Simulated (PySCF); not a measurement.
# C4H9AsS: a tour of settings, part 2 of 2

PySCF 2.14.0. Atoms count from 0.

### Step 5. Excited states and response: PBE/cc-pVDZ in dichloromethane

The job: settings as JSON, then the geometry in Å.

```
{"job": {"kind": "uv", "xc": "PBE", "basis": "cc-pVDZ", "solvent": "dichloromethane", "nstates": 25, "ntriplets": 2, "tda": false}, "charge": 0, "multiplicity": 1}
S     -2.586760     0.201517    -0.150121
C     -0.805432     0.006793     0.280898
C      0.085093     0.881882    -0.588919
C      1.536273     0.538901    -0.256631
As     1.597867    -1.413851     0.187691
C     -0.381873    -1.431153     0.069361
H     -2.650888     1.503791     0.119836
H     -0.702722     0.287555     1.334160
H     -0.121368     1.943049    -0.427941
H     -0.126547     0.652693    -1.636979
H      1.886910     1.115701     0.601699
H      2.190154     0.770710    -1.100247
H      1.595443    -1.182403     1.683473
H     -0.840178    -2.107483     0.792862
H     -0.680386    -1.759714    -0.931053
```

Level: TDDFT PBE/cc-pVDZ, vertical, IEF-PCM dichloromethane (non-equilibrium linear response), core orbitals frozen in the response.

Log:

```text
coarse grid: 56616 points
cycle   1  E = -2791.0834758678  dE = -2.389e-01  |g| = 4.926e-01  |ddm| = 7.289e+00
cycle   2  E = -2790.9440741500  dE =  1.394e-01  |g| = 8.568e-01  |ddm| = 2.589e+00
cycle   3  E = -2791.1518183404  dE = -2.077e-01  |g| = 1.015e-01  |ddm| = 1.500e+00
cycle   4  E = -2791.1546868597  dE = -2.869e-03  |g| = 3.325e-02  |ddm| = 2.658e-01
cycle   5  E = -2791.1549447026  dE = -2.578e-04  |g| = 1.169e-02  |ddm| = 7.319e-02
cycle   6  E = -2791.1549783554  dE = -3.365e-05  |g| = 2.940e-03  |ddm| = 2.413e-02
cycle   7  E = -2791.1549806089  dE = -2.253e-06  |g| = 8.548e-04  |ddm| = 6.854e-03
final grid: 118000 points
cycle   8  E = -2791.1550851843  dE =  2.757e-07  |g| = 1.476e-03  |ddm| = 5.994e-03
cycle   9  E = -2791.1550837692  dE =  1.415e-06  |g| = 2.709e-03  |ddm| = 6.782e-03
cycle  10  E = -2791.1550857710  dE = -2.002e-06  |g| = 1.676e-04  |ddm| = 4.410e-03
cycle  11  E = -2791.1550857785  dE = -7.439e-09  |g| = 2.514e-05  |ddm| = 3.466e-04
cycle  12  E = -2791.1550857786  dE = -1.655e-10  |g| = 5.511e-06  |ddm| = 4.884e-05
converged SCF energy = -2791.1550857786

Static polarisability (au): isotropic 116.705, principal 95.133 110.241 144.740

Singlet excitations
state   eV       nm        f      main configurations
  1   5.2432    236.5   0.00160   H->L 0.99
  2   5.4896    225.9   0.00097   H->L+1 0.91, H->L+2 0.08
  3   5.7481    215.7   0.01156   H-1->L 0.64, H->L+2 0.15, H-1->L+1 0.14
  4   5.8115    213.3   0.00181   H->L+2 0.76, H-1->L 0.12
  5   6.1907    200.3   0.11497   H-1->L+1 0.70, H-1->L 0.19
  6   6.3647    194.8   0.05422   H-1->L+2 0.83, H-1->L+1 0.10
  7   6.8791    180.2   0.00307   H->L+3 0.96
  8   7.0329    176.3   0.00255   H->L+4 0.98
  9   7.1465    173.5   0.06041   H-1->L+3 0.88
 10   7.2526    171.0   0.02357   H-2->L 0.71, H-2->L+1 0.17
 11   7.3618    168.4   0.00478   H-3->L 0.89
 12   7.4818    165.7   0.00662   H-1->L+4 0.60, H-2->L+1 0.28
 13   7.4963    165.4   0.00306   H-4->L 0.78, H-2->L+2 0.15
 14   7.5825    163.5   0.01792   H->L+5 0.52, H-3->L+1 0.25, H-2->L+2 0.13
 15   7.5922    163.3   0.00913   H->L+5 0.46, H-2->L+2 0.23, H-3->L+1 0.18
 16   7.6929    161.2   0.01135   H-4->L+1 0.52, H-3->L+2 0.20, H-3->L+1 0.14
 17   7.7803    159.4   0.07293   H-2->L+2 0.27, H-4->L+1 0.25, H-3->L+1 0.13
 18   7.8755    157.4   0.14811   H-1->L+5 0.22, H-2->L+1 0.17, H-3->L+2 0.12
 19   7.8906    157.1   0.01640   H->L+6 0.84
 20   7.9211    156.5   0.01293   H-5->L 0.67, H-4->L+1 0.08
 21   8.0721    153.6   0.03715   H-1->L+5 0.31, H-5->L+1 0.26, H->L+7 0.20
 22   8.0795    153.5   0.17889   H->L+7 0.44, H-1->L+5 0.26
 23   8.1322    152.5   0.17616   H-5->L+1 0.32, H->L+7 0.31
 24   8.1482    152.2   0.00239   H-4->L+2 0.61, H-5->L+2 0.12
 25   8.2449    150.4   0.01182   H-1->L+6 0.45, H-5->L+1 0.19, H-3->L+2 0.17

Triplet excitations (Tamm-Dancoff, eV): 5.0465 5.1730
```

Run time: 17 s. Hardware: 1 thread of Intel Xeon 6975P-C, shared host; peak memory 0.76 GiB.

Key values: HOMO -5.42 eV, LUMO -0.22 eV; lowest singlet 5.24 eV.

### Step 6. Excited states and response: PBE0/def2-SVPD

Settings changed since step 5:

```diff
@@ -1,2 +1,2 @@
-{"job": {"kind": "uv", "xc": "PBE", "basis": "cc-pVDZ", "solvent": "dichloromethane", "nstates": 25, "ntriplets": 2, "tda": false}, "charge": 0, "multiplicity": 1}
+{"job": {"kind": "uv", "xc": "PBE0", "basis": "def2-SVPD", "nstates": 1, "ntriplets": 2, "tda": false}, "charge": 0, "multiplicity": 1}
 S     -2.586760     0.201517    -0.150121
```

Level: TDDFT PBE0/def2-SVPD, vertical, gas phase, core orbitals frozen in the response.

Log:

```text
coarse grid: 56616 points
cycle   1  E = -2790.7787367802  dE = -2.063e-01  |g| = 3.549e-01  |ddm| = 5.571e+00
cycle   2  E = -2790.7683488412  dE =  1.039e-02  |g| = 4.116e-01  |ddm| = 1.149e+00
cycle   3  E = -2790.8090762303  dE = -4.073e-02  |g| = 6.291e-02  |ddm| = 6.422e-01
cycle   4  E = -2790.8101210767  dE = -1.045e-03  |g| = 2.202e-02  |ddm| = 1.572e-01
cycle   5  E = -2790.8102404497  dE = -1.194e-04  |g| = 7.347e-03  |ddm| = 4.652e-02
cycle   6  E = -2790.8102544613  dE = -1.401e-05  |g| = 1.334e-03  |ddm| = 1.561e-02
cycle   7  E = -2790.8102549086  dE = -4.473e-07  |g| = 3.771e-04  |ddm| = 3.434e-03
final grid: 118000 points
cycle   8  E = -2790.8103149929  dE = -1.358e-07  |g| = 5.192e-04  |ddm| = 1.412e-02
cycle   9  E = -2790.8103149187  dE =  7.419e-08  |g| = 7.365e-04  |ddm| = 2.735e-03
cycle  10  E = -2790.8103150719  dE = -1.532e-07  |g| = 6.342e-05  |ddm| = 1.431e-03
cycle  11  E = -2790.8103150730  dE = -1.062e-09  |g| = 1.184e-05  |ddm| = 1.309e-04
cycle  12  E = -2790.8103150730  dE = -3.911e-11  |g| = 5.648e-06  |ddm| = 3.679e-05
converged SCF energy = -2790.8103150730

Static polarisability (au): isotropic 98.938, principal 80.924 93.670 122.220

Singlet excitations
state   eV       nm        f      main configurations
  1   5.4385    228.0   0.00813   H->L 0.71, H->L+2 0.22

Triplet excitations (Tamm-Dancoff, eV): 5.0168 5.0958
```

It took 20 s on 1 thread of Intel Xeon 6975P-C, shared host; peak memory 0.83 GiB.

In short: HOMO -6.85 eV, LUMO -0.06 eV; lowest singlet 5.44 eV.

### Step 7. Summary of results

The summary covers parts 1 to 2.

```
                                     quantity                                                     value
       ¹³C shifts against TMS (PBE0/pcSseg-1)                                49.2, 47.9, 32.3, 20.7 ppm
        ¹H shifts against TMS (PBE0/pcSseg-1)  3.66, 3.10, 2.22, 2.16, 2.09, 1.96, 1.82, 1.55, 1.27 ppm
       ³³S shifts against CS2 (PBE0/pcSseg-1)                                                   -54 ppm
     ⁷⁵As shifts against AsH3 (PBE0/pcSseg-1)                                                   497 ppm
              lowest singlet (PBE0/def2-SVPD)                               5.44 eV (228 nm), f = 0.008
     brightest single state of those computed                               state 4, 6.21 eV, f = 0.092
                               lowest triplet                                                   5.02 eV
largest coupling of the table (revPBE/6-31G*)                                   ¹J(C,H) C1–H7, 158.4 Hz
```

What this shows: Single values in the summary come from the first sound run of each kind (PBE0/pcSseg-1; PBE0/def2-SVPD; revPBE/6-31G*), which need not be the best level. The first singlet state (HOMO→LUMO 0.71, HOMO→LUMO+2 0.22) lies at 5.44 eV and is weak; of the 6 states computed, the strongest absorption comes from state 4 at 6.21 eV. The lowest triplet lies 0.42 eV below the lowest singlet (triplets in Tamm-Dancoff, singlets in full TDDFT). In the run at revPBE/6-31G*, the largest coupling of the table is C1–H7, 158.4 Hz, of which the Fermi-contact term gives 156.8 Hz. Couplings across rotatable bonds belong to this one conformer; where others are populated, the observed values are averages. Spin-orbit coupling is left out, which matters for shieldings and couplings at and beside the heavy atoms. Couplings from bases without tight functions are rough.
